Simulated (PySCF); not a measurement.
# C6H7O2−: runs on many settings, part 2 of 3

PySCF 2.14.0. Atoms count from 0.

## (4) Indirect couplings: OLYP/6-311G**

What the job is given:

```
{"job": {"kind": "j", "xc": "OLYP", "basis": "6-311G**"}, "charge": -1, "multiplicity": 1}
C     -1.997658     0.588980    -0.184958
C     -1.132198    -0.603091     0.242774
C      0.327238    -0.342680     0.062521
C      1.157715     0.485517     0.850704
C      2.402175     0.445752     0.312371
O      2.419654    -0.367754    -0.792078
C      1.123328    -0.867567    -0.962867
O      0.873334    -1.643347    -1.903067
H     -1.816015     0.815880    -1.233107
H     -3.061041     0.376922    -0.051131
H     -1.743238     1.470238     0.402907
H     -1.395127    -1.471384    -0.367636
H     -1.357986    -0.839663     1.292709
H      0.864612     1.045218     1.725136
H      3.330794     0.914967     0.583810
```

Method: OLYP/6-311G** indirect spin-spin coupling, non-relativistic, gas phase.

What it wrote:

```text
coarse grid: 13032 points
cycle   1  E = -382.9932004835  dE =  1.236e+00  |g| = 1.112e+00  |ddm| = 3.410e+00
cycle   2  E = -378.1678626185  dE =  4.825e+00  |g| = 3.202e+00  |ddm| = 2.451e+01
cycle   3  E = -382.8741805802  dE = -4.706e+00  |g| = 1.189e+00  |ddm| = 2.436e+01
cycle   4  E = -383.2442997955  dE = -3.701e-01  |g| = 3.102e-01  |ddm| = 1.085e+00
cycle   5  E = -383.2582921150  dE = -1.399e-02  |g| = 2.482e-01  |ddm| = 5.696e-01
cycle   6  E = -383.2719445045  dE = -1.365e-02  |g| = 6.813e-02  |ddm| = 2.347e-01
cycle   7  E = -383.2725457672  dE = -6.013e-04  |g| = 4.139e-02  |ddm| = 8.244e-02
cycle   8  E = -383.2728814556  dE = -3.357e-04  |g| = 1.151e-02  |ddm| = 4.468e-02
cycle   9  E = -383.2729091091  dE = -2.765e-05  |g| = 4.914e-03  |ddm| = 1.601e-02
cycle  10  E = -383.2729149017  dE = -5.793e-06  |g| = 1.312e-03  |ddm| = 5.191e-03
final grid: 127272 points
cycle  11  E = -383.2751233453  dE = -8.506e-05  |g| = 2.441e-02  |ddm| = 6.714e-02
cycle  12  E = -383.2746071667  dE =  5.162e-04  |g| = 5.595e-02  |ddm| = 7.577e-02
cycle  13  E = -383.2752153121  dE = -6.081e-04  |g| = 6.625e-03  |ddm| = 6.169e-02
cycle  14  E = -383.2752263508  dE = -1.104e-05  |g| = 1.613e-03  |ddm| = 7.970e-03
cycle  15  E = -383.2752268077  dE = -4.568e-07  |g| = 6.187e-04  |ddm| = 1.668e-03
cycle  16  E = -383.2752269033  dE = -9.565e-08  |g| = 1.542e-04  |ddm| = 7.271e-04
cycle  17  E = -383.2752269076  dE = -4.317e-09  |g| = 8.841e-05  |ddm| = 2.287e-04
cycle  18  E = -383.2752269094  dE = -1.758e-09  |g| = 2.483e-05  |ddm| = 1.135e-04
cycle  19  E = -383.2752269095  dE = -1.298e-10  |g| = 5.054e-06  |ddm| = 2.738e-05
converged SCF energy = -383.2752269095

Indirect spin-spin couplings (Hz)
  i      j    bonds     total        FC       PSO       DSO        SD
  0 C    1 C    1     29.376    29.395    -0.206     0.187         -
  0 C    2 C    2     -0.915    -0.745    -0.220     0.050         -
  0 C    3 C    3     -0.355    -0.348    -0.016     0.008         -
  0 C    4 C    4      0.579     0.599     0.023    -0.043         -
  0 C    5 O    4      0.297     0.289    -0.020     0.028         -
  0 C    6 C    3      0.819     0.766     0.052     0.000         -
  0 C    8 H    1    116.965   115.260     1.018     0.687         -
  0 C    9 H    1    102.384   100.362     1.363     0.659         -
  0 C   10 H    1    114.048   112.219     1.138     0.691         -
  0 C   11 H    2     -2.825    -2.776     0.099    -0.147         -
  0 C   12 H    2     -0.573    -0.508     0.092    -0.157         -
  0 C   13 H    4     -0.153    -0.155    -0.021     0.023         -
  0 C   14 H    5     -0.972    -0.926     0.183    -0.229         -
  1 C    2 C    1     50.237    51.075    -1.132     0.293         -
  1 C    3 C    2      4.028     4.198    -0.175     0.005         -
  1 C    4 C    3      4.769     4.762     0.079    -0.072         -
  1 C    5 O    3      0.284     0.226     0.016     0.042         -
  1 C    6 C    2      4.482     4.560    -0.120     0.043         -
  1 C    7 O    3     -0.033    -0.153     0.119     0.002         -
  1 C    8 H    2     -4.187    -4.241     0.157    -0.103         -
  1 C    9 H    2     -2.666    -2.645     0.142    -0.163         -
  1 C   10 H    2     -4.238    -4.271     0.150    -0.117         -
  1 C   11 H    1    114.328   112.625     0.734     0.969         -
  1 C   12 H    1    109.657   107.688     1.015     0.955         -
  1 C   13 H    3      1.383     1.430    -0.042    -0.005         -
  1 C   14 H    4      0.833     0.905     0.283    -0.356         -
  2 C    3 C    1     59.688    63.389    -4.017     0.316         -
  2 C    4 C    2      1.718     1.291     0.386     0.040         -
  2 C    5 O    2     -6.652    -7.451     0.811    -0.012         -
  2 C    6 C    1     89.797    94.127    -4.736     0.406         -
  2 C    7 O    2      0.977    -1.620     2.570     0.027         -
  2 C    8 H    3      2.000     1.964    -0.169     0.205         -
  2 C    9 H    3      8.426     8.596     0.140    -0.310         -
  2 C   10 H    3      2.213     2.197    -0.164     0.181         -
  2 C   11 H    2     -6.134    -6.195    -0.077     0.138         -
  2 C   12 H    2     -4.775    -4.806    -0.046     0.077         -
  2 C   13 H    2      2.548     3.209    -0.429    -0.232         -
  2 C   14 H    3      2.296     2.531     0.290    -0.525         -
  3 C    4 C    1     73.225    79.203    -6.255     0.277         -
  3 C    5 O    2      2.786     1.353     1.427     0.007         -
  3 C    6 C    2      8.849     8.972    -0.188     0.066         -
  3 C    7 O    3      0.089    -0.085     0.112     0.062         -
  3 C    9 H    4     -0.247    -0.198     0.188    -0.237         -
  3 C   11 H    3      5.582     5.661     0.296    -0.375         -
  3 C   12 H    3      2.330     2.409    -0.157     0.078         -
  3 C   13 H    1    135.461   133.333     1.061     1.066         -
  3 C   14 H    2      9.694    10.758    -0.576    -0.489         -
  4 C    5 O    1     29.211    25.631     3.726    -0.145         -
  4 C    6 C    2      3.275     3.289    -0.046     0.032         -
  4 C    7 O    3      0.233    -0.033     0.194     0.072         -
  4 C   13 H    2      7.586     8.865    -0.926    -0.352         -
  4 C   14 H    1    169.166   167.043     1.008     1.115         -
  5 O    6 C    1     34.754    29.693     5.252    -0.191         -
  5 O   11 H    4      0.251     0.163    -0.068     0.156         -
  5 O   13 H    3      0.612     0.042     0.254     0.316         -
  5 O   14 H    2    -16.129   -16.387     0.116     0.142         -
  6 C    7 O    1     35.347    27.450     8.039    -0.142         -
  6 C    9 H    4      0.244     0.257     0.191    -0.204         -
  6 C   11 H    3      3.857     4.022    -0.463     0.298         -
  6 C   12 H    3      4.141     4.144     0.213    -0.216         -
  6 C   13 H    3      7.063     7.245     0.252    -0.434         -
  6 C   14 H    3      6.842     7.028     0.354    -0.540         -
  7 O   14 H    4      0.370     0.047     0.057     0.266         -
  8 H    9 H    2    -10.628   -10.474     2.425    -2.579         -
  8 H   10 H    2    -11.894   -11.775     2.284    -2.403         -
  8 H   11 H    3      3.772     3.788     0.202    -0.218         -
  8 H   12 H    3     11.319    11.750     2.284    -2.715         -
  9 H   10 H    2    -10.345   -10.221     2.436    -2.561         -
  9 H   11 H    3      2.924     2.998     0.323    -0.397         -
  9 H   12 H    3      2.511     2.579     0.301    -0.369         -
  9 H   13 H    5     -0.167    -0.055     0.611    -0.724         -
  9 H   14 H    6     -0.175    -0.005     0.867    -1.037         -
 10 H   11 H    3     12.115    12.543     2.257    -2.685         -
 10 H   12 H    3      3.659     3.714     0.335    -0.391         -
 10 H   13 H    5      0.268     0.044    -1.116     1.340         -
 11 H   12 H    2    -11.142   -11.091     1.878    -1.929         -
 11 H   13 H    4     -0.506    -0.252     1.303    -1.558         -
 12 H   13 H    4     -0.188    -0.270    -0.559     0.641         -
 12 H   14 H    5     -0.396    -0.201     0.929    -1.125         -
 13 H   14 H    3      1.847     2.227     0.701    -1.082         -
```

It took 57 s on 1 thread of Arm Neoverse N1, shared host.

This basis has no tight s functions, so the Fermi-contact terms are rough.

In short: J(C4,H14) 169.2 Hz, J(C3,H13) 135.5 Hz, J(C1,H11) 112.0 Hz (means over like pairs).

## (5) Spin-spin couplings: KT2/IGLO-II

Settings changed since step 4:

```diff
@@ -1,2 +1,2 @@
-{"job": {"kind": "j", "xc": "OLYP", "basis": "6-311G**"}, "charge": -1, "multiplicity": 1}
+{"job": {"kind": "j", "xc": "KT2", "basis": "IGLO-II", "scf": {"aux": "def2-universal-jkfit"}, "grid": 4}, "charge": -1, "multiplicity": 1}
 C     -1.997658     0.588980    -0.184958
```

Level: KT2/IGLO-II indirect spin-spin coupling, non-relativistic, gas phase.

What it wrote:

```text
final grid: 338128 points
cycle   1  E = -389.4914881115  dE =  1.255e+00  |g| = 1.195e+00  |ddm| = 3.336e+00
cycle   2  E = -384.6839695163  dE =  4.808e+00  |g| = 3.324e+00  |ddm| = 3.409e+01
cycle   3  E = -389.3910037800  dE = -4.707e+00  |g| = 1.179e+00  |ddm| = 3.403e+01
cycle   4  E = -389.7737119928  dE = -3.827e-01  |g| = 2.560e-01  |ddm| = 1.159e+00
cycle   5  E = -389.7846306785  dE = -1.092e-02  |g| = 1.954e-01  |ddm| = 4.972e-01
cycle   6  E = -389.7927829805  dE = -8.152e-03  |g| = 6.236e-02  |ddm| = 1.869e-01
cycle   7  E = -389.7936024130  dE = -8.194e-04  |g| = 1.792e-02  |ddm| = 5.806e-02
cycle   8  E = -389.7936463458  dE = -4.393e-05  |g| = 1.106e-02  |ddm| = 2.476e-02
cycle   9  E = -389.7936725724  dE = -2.623e-05  |g| = 4.258e-03  |ddm| = 1.371e-02
cycle  10  E = -389.7936770402  dE = -4.468e-06  |g| = 1.277e-03  |ddm| = 4.892e-03
cycle  11  E = -389.7936773714  dE = -3.312e-07  |g| = 4.620e-04  |ddm| = 1.521e-03
cycle  12  E = -389.7936774028  dE = -3.133e-08  |g| = 2.362e-04  |ddm| = 5.783e-04
cycle  13  E = -389.7936774155  dE = -1.271e-08  |g| = 7.616e-05  |ddm| = 2.670e-04
cycle  14  E = -389.7936774168  dE = -1.301e-09  |g| = 1.310e-05  |ddm| = 9.012e-05
cycle  15  E = -389.7936774168  dE = -2.274e-12  |g| = 1.379e-05  |ddm| = 3.364e-05
converged SCF energy = -389.7936774168

Indirect spin-spin couplings (Hz)
  i      j    bonds     total        FC       PSO       DSO        SD
  0 C    1 C    1     20.635    20.573    -0.126     0.188         -
  0 C    2 C    2     -1.332    -1.165    -0.217     0.050         -
  0 C    3 C    3     -0.674    -0.669    -0.014     0.008         -
  0 C    5 O    4      0.344     0.343    -0.027     0.028         -
  0 C    6 C    3      0.157     0.103     0.054     0.001         -
  0 C    7 O    4     -0.210    -0.237     0.014     0.013         -
  0 C    8 H    1    123.361   121.894     0.780     0.687         -
  0 C    9 H    1    106.596   104.802     1.138     0.656         -
  0 C   10 H    1    120.144   118.532     0.920     0.692         -
  0 C   11 H    2     -2.897    -2.866     0.112    -0.143         -
  0 C   12 H    2      0.075     0.120     0.108    -0.154         -
  0 C   13 H    4     -0.241    -0.241    -0.023     0.023         -
  0 C   14 H    5     -1.071    -1.045     0.202    -0.229         -
  1 C    2 C    1     42.506    43.269    -1.056     0.293         -
  1 C    3 C    2      4.068     4.245    -0.182     0.005         -
  1 C    4 C    3      5.336     5.325     0.083    -0.072         -
  1 C    5 O    3      0.630     0.569     0.019     0.042         -
  1 C    6 C    2      4.802     4.896    -0.138     0.044         -
  1 C    7 O    3      0.133     0.024     0.108     0.002         -
  1 C    8 H    2     -4.424    -4.494     0.171    -0.101         -
  1 C    9 H    2     -2.953    -2.966     0.173    -0.160         -
  1 C   10 H    2     -4.527    -4.583     0.171    -0.114         -
  1 C   11 H    1    119.640   118.183     0.487     0.970         -
  1 C   12 H    1    115.219   113.514     0.753     0.952         -
  1 C   13 H    3      1.315     1.356    -0.037    -0.004         -
  1 C   14 H    4      1.025     1.067     0.313    -0.355         -
  2 C    3 C    1     49.848    53.389    -3.853     0.312         -
  2 C    4 C    2      1.944     1.574     0.331     0.039         -
  2 C    5 O    2     -7.550    -8.329     0.791    -0.011         -
  2 C    6 C    1     78.418    82.658    -4.642     0.403         -
  2 C    7 O    2      1.526    -0.936     2.435     0.027         -
  2 C    8 H    3      2.052     2.036    -0.189     0.205         -
  2 C    9 H    3     10.303    10.445     0.167    -0.309         -
  2 C   10 H    3      2.311     2.309    -0.179     0.181         -
  2 C   11 H    2     -6.508    -6.540    -0.109     0.141         -
  2 C   12 H    2     -4.739    -4.735    -0.083     0.079         -
  2 C   13 H    2      2.702     3.338    -0.404    -0.231         -
  2 C   14 H    3      2.919     3.077     0.365    -0.523         -
  3 C    4 C    1     60.191    65.921    -6.002     0.272         -
  3 C    5 O    2      3.507     2.080     1.419     0.008         -
  3 C    6 C    2     10.683    10.815    -0.198     0.066         -
  3 C    7 O    3      0.261     0.112     0.086     0.062         -
  3 C    9 H    4     -0.394    -0.367     0.209    -0.236         -
  3 C   10 H    4     -0.189    -0.203    -0.246     0.261         -
  3 C   11 H    3      6.769     6.818     0.325    -0.374         -
  3 C   12 H    3      2.235     2.317    -0.160     0.078         -
  3 C   13 H    1    148.499   146.778     0.661     1.059         -
  3 C   14 H    2     11.420    12.424    -0.515    -0.489         -
  4 C    5 O    1     35.613    32.153     3.601    -0.142         -
  4 C    6 C    2      3.223     3.227    -0.035     0.031         -
  4 C    7 O    3      0.725     0.396     0.257     0.072         -
  4 C   12 H    4     -0.349    -0.331     0.230    -0.248         -
  4 C   13 H    2      9.016    10.259    -0.892    -0.350         -
  4 C   14 H    1    185.639   184.141     0.393     1.105         -
  5 O    6 C    1     41.862    36.856     5.194    -0.188         -
  5 O   11 H    4      0.279     0.218    -0.096     0.157         -
  5 O   13 H    3      0.751     0.255     0.179     0.317         -
  5 O   14 H    2    -19.063   -19.298     0.094     0.142         -
  6 C    7 O    1     43.377    35.801     7.712    -0.137         -
  6 C    9 H    4      0.239     0.241     0.202    -0.203         -
  6 C   11 H    3      4.002     4.203    -0.501     0.299         -
  6 C   12 H    3      4.793     4.799     0.209    -0.215         -
  6 C   13 H    3      8.516     8.660     0.288    -0.432         -
  6 C   14 H    3      7.226     7.328     0.437    -0.539         -
  7 O   14 H    4      0.381     0.118    -0.003     0.266         -
  8 H    9 H    2    -13.138   -13.122     2.539    -2.555         -
  8 H   10 H    2    -14.471   -14.480     2.386    -2.377         -
  8 H   11 H    3      4.335     4.392     0.157    -0.214         -
  8 H   12 H    3     14.929    15.106     2.527    -2.705         -
  9 H   10 H    2    -12.721   -12.736     2.552    -2.537         -
  9 H   11 H    3      3.212     3.315     0.287    -0.391         -
  9 H   12 H    3      2.574     2.672     0.266    -0.365         -
  9 H   13 H    5     -0.155    -0.094     0.661    -0.722         -
 10 H   11 H    3     15.884    16.059     2.498    -2.673         -
 10 H   12 H    3      4.279     4.359     0.306    -0.387         -
 11 H   12 H    2    -14.038   -14.069     1.937    -1.906         -
 11 H   13 H    4     -0.598    -0.467     1.421    -1.553         -
 11 H   14 H    5      0.329     0.477     1.302    -1.449         -
 12 H   13 H    4     -0.451    -0.453    -0.638     0.639         -
 12 H   14 H    5     -0.383    -0.268     1.007    -1.122         -
 13 H   14 H    3      2.551     2.932     0.696    -1.077         -
```

It took 1.7 min on 1 thread of Arm Neoverse N1, shared host; peak memory 0.74 GiB.

In short: J(C4,H14) 185.6 Hz, J(C3,H13) 148.5 Hz, J(C1,H11) 117.4 Hz (means over like pairs).

[end of part 2 of 3]
